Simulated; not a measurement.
Run this with the Python package of the program (0.2.0) and show what comes out.

`ch7n2si2_disp.py`
```python
"""Dispersion corrections for CH7N2Si2(-)."""

import dft as az
from ase import Atoms

atoms = Atoms(["C", "N", "Si", "N", "Si", "H", "H", "H", "H", "H", "H", "H"], positions=[
    [-2.3965, -0.7015, 0.6165],
    [-2.0758, 0.5229, 0.3857],
    [-0.5035, 0.7637, -0.3238],
    [0.5883, -0.2561, 0.5754],
    [2.2041, -0.1036, -0.0678],
    [-1.7696, -1.5853, 0.3941],
    [-3.3755, -0.9172, 1.073],
    [-0.1541, 2.1987, -0.2014],
    [-0.5955, 0.3316, -1.7394],
    [3.1057, -0.9856, 0.7162],
    [2.7113, 1.2874, 0.0538],
    [2.2611, -0.5549, -1.4824],
])
mol = az.Crystal.molecule_from_ase(atoms)

calc = mol.calculation().basis(gaussian="def2-SVP").charge(-1)
for name in ["blyp", "pbe0"]:
    for correction in ("d3bj", "d4"):
        report = calc.functional(name, dispersion=correction).run(threads=1, backend="cpu").report
        print(f"{name:8s} {correction:5s} total {report['free_energy_ev']:.5f} eV, of which dispersion {1000 * report['dispersion']['energy']['ev']:.2f} meV")
```

`python ch7n2si2_disp.py` gives:
```text
blyp     d3bj  total -19877.28572 eV, of which dispersion -637.86 meV
blyp     d4    total -19877.38468 eV, of which dispersion -736.82 meV
pbe0     d3bj  total -19867.36817 eV, of which dispersion -260.27 meV
pbe0     d4    total -19867.39406 eV, of which dispersion -286.16 meV
```

Caveats:
- Total energies depend on the basis set; only differences at equal settings carry meaning.
- The geometry is a force-field or estimated start, not a minimum of this method, and the basis set is short of its limit. D4 holds the three-body term, and d3bj doesn't.
- Anions want diffuse functions, which this basis lacks.
- The whole script took 12 s on 1 thread of Arm Neoverse V2 (shared host), peak memory 0.27 GiB.
